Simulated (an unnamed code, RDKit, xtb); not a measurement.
# C4H13B2N: which of the isomers drawn lies lowest?, part 2 of 2

Which of a sample of isomers of C4H13B2N is the most stable in the gas at 298.15 K, and what are its properties? The sample is small against all isomers, and the most stable one of this formula need not be in it.

xtb, the unnamed code and PySCF; isolated molecules. Earlier steps stand in the parts before.

## 9. Energies at the top level

Each finalist gets a single point at CCSD(T)/def2-SVP + MP2/def2-TZVPP - MP2/def2-SVP.

c734c, CCSD(T)/def2-SVP:

Input file input.yaml:

```yaml
crystal:
  periodic: [false, false, false]
  atoms:
    - {symbol: C, position_ang: [-0.226789, 4.156799, 0.170811]}
    - {symbol: C, position_ang: [-1.164685, -0.903937, -0.972127]}
    - {symbol: C, position_ang: [-0.412730, -2.140920, -0.437618]}
    - {symbol: C, position_ang: [-2.498499, -0.694507, -0.240431]}
    - {symbol: B, position_ang: [0.253838, 2.814439, -0.492459]}
    - {symbol: B, position_ang: [-0.203923, 0.354900, -1.035283]}
    - {symbol: N, position_ang: [-0.533208, 1.623657, -0.474920]}
    - {symbol: H, position_ang: [0.511245, 4.487380, 0.924388]}
    - {symbol: H, position_ang: [-1.217527, 4.115310, 0.653338]}
    - {symbol: H, position_ang: [-0.244242, 4.962570, -0.585712]}
    - {symbol: H, position_ang: [1.327503, 2.759032, -1.046352]}
    - {symbol: H, position_ang: [-1.434747, 1.691692, -0.003044]}
    - {symbol: H, position_ang: [0.865249, 0.256982, -1.592720]}
    - {symbol: H, position_ang: [-1.390037, -1.112323, -2.040436]}
    - {symbol: H, position_ang: [-0.138296, -2.015912, 0.624360]}
    - {symbol: H, position_ang: [0.517894, -2.325475, -0.997308]}
    - {symbol: H, position_ang: [-1.033462, -3.050587, -0.506834]}
    - {symbol: H, position_ang: [-3.080541, 0.139742, -0.667948]}
    - {symbol: H, position_ang: [-3.138438, -1.591600, -0.292018]}
    - {symbol: H, position_ang: [-2.342036, -0.476845, 0.831210]}
basis:
  gaussian: {orbitals: def2-SVP}
correlation: {method: ccsd_t, frozen_orbitals: {H: 0, C: 1, B: 1, "N": 1}}
```

Run with:

```console
$ dft run input.yaml --threads 2 --pin off --max-ram 5220MiB --events-out events.jsonl --progress --plain --runs-dir runs
```

Log (excerpt; [...] marks lines left out):

```text
Warning: RAYON_NUM_THREADS=2 ignored (pool sized by the plan → 2); use --threads N
Functional definition: HF
  name "HF"
[...]
1694 factors; integrals over basis functions are off by at most 1.3e-3 eV
[...]
mean field -7150.09536786 eV, -262.7611582600 hartree, gradient 5.4e-6 eV, S^2 0.000000; 0 other end points of the search recorded, 0 dependent functions left out
7 core orbitals not correlated: weight in the atoms' cores, before any rotation towards them, 1.000 or more for the frozen orbitals, at most 0.000 for the correlated occupied ones
reference -7150.09536786 eV, -262.7611582600 hartree; 20, 20 occupied and 136, 136 virtual orbitals, 1694 factors
second order -24.86936766 eV of doubles, -0.00000000 eV of singles
cycle   1  -26.46758888 eV  change    -1.6e0 eV  update   1.0e-1
[...]
cycle   8  -27.27562206 eV  change    2.1e-5 eV  update   3.3e-5
perturbative correction -0.82098126 eV, -0.0301705047 hartree
Total energy: -7178.19197117 eV, -263.7936893872 hartree
```

It took 1.7 min on 2 threads of Arm Neoverse V2, shared host; peak memory 1.9 GiB.

## 10. c734c at MP2/def2-TZVPP

Edit input.yaml of step 9 so:

```diff
@@ -9,3 +9,3 @@
     - {symbol: B, position_ang: [-0.203923, 0.354900, -1.035283]}
-    - {symbol: N, position_ang: [-0.533208, 1.623657, -0.474920]}
+    - {symbol: "N", position_ang: [-0.533208, 1.623657, -0.474920]}
     - {symbol: H, position_ang: [0.511245, 4.487380, 0.924388]}
@@ -24,3 +24,7 @@
 basis:
-  gaussian: {orbitals: def2-SVP}
-correlation: {method: ccsd_t, frozen_orbitals: {H: 0, C: 1, B: 1, "N": 1}}
+  gaussian:
+    orbitals: def2-TZVPP
+total_charge: 0
+correlation:
+  method: mp2
+  frozen_orbitals: {H: 0, C: 1, B: 1, "N": 1}
```

Run with:

```console
$ dft run input.yaml --threads 2 --pin off --max-ram 5220MiB --events-out events.jsonl --progress --plain --runs-dir runs
```

Log:

```text
Warning: RAYON_NUM_THREADS=2 ignored (pool sized by the plan → 2); use --threads N
[... 2 set-up lines as earlier in the session ...]
  exchange = exact_x
  correlation = 0
2315 factors; integrals over basis functions are off by at most 1.0e-3 eV
mean field evaluation 1: about -7151.0197 eV, gradient 5.0e1 eV
mean field evaluation 2: about -7151.2501 eV, gradient 5.0e1 eV
mean field evaluation 4: about -7157.7390 eV, gradient 5.2e0 eV
mean field evaluation 8: about -7157.8346 eV, gradient 2.8e-1 eV
mean field -7157.83498006 eV, -263.0455837622 hartree, gradient 2.2e-6 eV, S^2 0.000000; 0 other end points of the search recorded, 0 dependent functions left out
7 core orbitals not correlated: weight in the atoms' cores, before any rotation towards them, 1.000 or more for the frozen orbitals, at most 0.000 for the correlated occupied ones
reference -7157.83498006 eV, -263.0455837622 hartree; 20, 20 occupied and 372, 372 virtual orbitals, 2315 factors
second order -30.38803071 eV of doubles, -0.00000000 eV of singles
Total energy: -7188.22301076 eV, -264.1623232929 hartree
```

Run time: 23 s. Hardware: 2 threads of Arm Neoverse V2, shared host; peak memory 1.6 GiB.

## 11. c452a at CCSD(T)/def2-SVP

Input file input.yaml:

```yaml
crystal:
  periodic: [false, false, false]
  atoms:
    - {symbol: C, position_ang: [1.501580, 0.622651, 0.037044]}
    - {symbol: C, position_ang: [0.219401, 0.934521, 0.833308]}
    - {symbol: C, position_ang: [0.513918, 1.114147, 2.328702]}
    - {symbol: C, position_ang: [-0.505450, 2.167185, 0.272315]}
    - {symbol: B, position_ang: [0.045130, -0.953999, -3.331104]}
    - {symbol: B, position_ang: [1.409531, 0.085042, -1.440972]}
    - {symbol: N, position_ang: [0.201311, -0.403815, -2.033314]}
    - {symbol: H, position_ang: [1.002703, -1.033399, -4.057828]}
    - {symbol: H, position_ang: [-1.045881, -1.332889, -3.685307]}
    - {symbol: H, position_ang: [-0.639188, -0.359885, -1.459465]}
    - {symbol: H, position_ang: [2.408952, 0.026278, -2.118688]}
    - {symbol: H, position_ang: [2.177522, 1.499960, 0.054666]}
    - {symbol: H, position_ang: [2.090869, -0.158083, 0.565685]}
    - {symbol: H, position_ang: [-0.465645, 0.067877, 0.741943]}
    - {symbol: H, position_ang: [-0.405367, 1.319648, 2.901618]}
    - {symbol: H, position_ang: [1.204561, 1.959410, 2.492777]}
    - {symbol: H, position_ang: [0.983798, 0.214258, 2.758074]}
    - {symbol: H, position_ang: [-1.443813, 2.365634, 0.815458]}
    - {symbol: H, position_ang: [0.128209, 3.066107, 0.365708]}
    - {symbol: H, position_ang: [-0.754256, 2.052075, -0.795020]}
basis:
  gaussian:
    orbitals: def2-SVP
correlation:
  method: ccsd_t
  frozen_orbitals: {H: 0, C: 1, B: 1, "N": 1}
```

Run with:

```console
$ dft run input.yaml --threads 2 --pin off --max-ram 5220MiB --events-out events.jsonl --progress --plain --runs-dir runs
```

Log (excerpt; [...] marks lines left out):

```text
Warning: RAYON_NUM_THREADS=2 ignored (pool sized by the plan → 2); use --threads N
[... 2 set-up lines as earlier in the session ...]
[...]
1691 factors; integrals over basis functions are off by at most 1.2e-3 eV
[...]
mean field -7149.68268750 eV, -262.7459925367 hartree, gradient 4.5e-6 eV, S^2 0.000000; 0 other end points of the search recorded, 0 dependent functions left out
7 core orbitals not correlated: weight in the atoms' cores, before any rotation towards them, 1.000 or more for the frozen orbitals, at most 0.000 for the correlated occupied ones
reference -7149.68268750 eV, -262.7459925367 hartree; 20, 20 occupied and 136, 136 virtual orbitals, 1691 factors
second order -24.92294770 eV of doubles, -0.00000000 eV of singles
cycle   1  -26.50014381 eV  change    -1.6e0 eV  update   1.0e-1
[...]
cycle   8  -27.32475406 eV  change    2.0e-5 eV  update   4.3e-5
perturbative correction -0.83056251 eV, -0.0305226091 hartree
Total energy: -7177.83800407 eV, -263.7806813362 hartree
```

Wall time 1.7 min (2 threads of Arm Neoverse V2, shared host); peak memory 1.9 GiB.

## 12. Free energies and the winner

Energies in kcal/mol from c734c; G adds the thermal terms to the CCSD(T)/def2-SVP + MP2/def2-TZVPP - MP2/def2-SVP energy. The columns left of the relaxed level are at the tight-binding geometries.

```tsv
label	SMILES	spin	GFN2-xTB	HF/STO-3G	r2SCAN-D4/def2-SVP	B3LYP/def2-SVP	HF/def2-SVP	MP2/def2-SVP	CCSD(T)/def2-SVP + MP2/def2-TZVPP - MP2/def2-SVP	G	share at equilibrium	T1
c734c	CBNBC(C)C	singlet	0.0	0.0	0.0	0.0	0.0	0.0	0.0	0.0	100.0 %	0.010
c452a	BNBCC(C)C	singlet	-4.4	9.0	10.3	10.3	9.5	8.3	9.1	9.4	< 0.1 %	0.010
c228c	BNBC(C)(C)C	singlet	-2.6	11.4	12.4	13.2	12.4	9.1	9.6	10.1	< 0.1 %	0.010
```

Lowest found: c734c, `CBNBC(C)C`, a singlet. Some bond lengths: C2–C3 1.543 Å, C2–C4 1.536 Å, C1–B5 1.573 Å, C2–B6 1.585 Å, B5–N7 1.427 Å, B6–N7 1.426 Å, C1–H8 1.105 Å, C1–H9 1.103 Å, C1–H10 1.105 Å, B5–H11 1.209 Å, N7–H12 1.020 Å, B6–H13 1.210 Å, C2–H14 1.112 Å, C3–H15 1.104 Å, C3–H16 1.102 Å, C3–H17 1.103 Å. Some angles: C3–C2–C4 111.6°, C3–C2–B6 110.8°, C4–C2–B6 115.9°, C1–B5–N7 122.6°, C2–B6–N7 123.5°, B5–N7–B6 127.6°, C2–C3–H15 111.3°, C2–C3–H16 111.7°, C2–C3–H17 111.4°, C3–C2–H14 106.3°.

```xyz
20

C    -0.2268    4.1568    0.1708
C    -1.1647   -0.9039   -0.9721
C    -0.4127   -2.1409   -0.4376
C    -2.4985   -0.6945   -0.2404
B     0.2538    2.8144   -0.4925
B    -0.2039    0.3549   -1.0353
N    -0.5332    1.6237   -0.4749
H     0.5112    4.4874    0.9244
H    -1.2175    4.1153    0.6533
H    -0.2442    4.9626   -0.5857
H     1.3275    2.7590   -1.0464
H    -1.4347    1.6917   -0.0030
H     0.8652    0.2570   -1.5927
H    -1.3900   -1.1123   -2.0404
H    -0.1383   -2.0159    0.6244
H     0.5179   -2.3255   -0.9973
H    -1.0335   -3.0506   -0.5068
H    -3.0805    0.1397   -0.6679
H    -3.1384   -1.5916   -0.2920
H    -2.3420   -0.4768    0.8312
```

## 13. What came out

What follows sums up all 2 parts.

| quantity | value |
| --- | --- |
| lowest structure found | CBNBC(C)C, singlet |
| next finalist | BNBCC(C)C, singlet, 9.4 kcal/mol higher in G |
| share at equilibrium, among the finalists | 100.0 % |
| funnel | 49 starts, 40 minima at GFN2-xTB, 17 screening runs, 5 relaxed, 3 ranked |

`CBNBC(C)C` comes out lowest. The margin of 9.4 kcal/mol over the next finalist is beyond the usual error of the last level; it says nothing of structures that weren't ranked. HF/STO-3G, r2SCAN-D4/def2-SVP, B3LYP/def2-SVP, HF/def2-SVP and MP2/def2-SVP already put its bonding pattern lowest among the structures in one piece; GFN2-xTB favours the singlet BN(B)C(C)(C)C (c909a, not a finalist). 7 minima inside the window were never screened. Lowest found is not proven lowest: the search is finite, and each finalist counts with one conformer. Only 14 drawn patterns were tried, so whole families of isomers are missing, and the result ranks this sample alone. The lowest isomer need not be the one that is made and kept in a bottle, which depends on barriers.
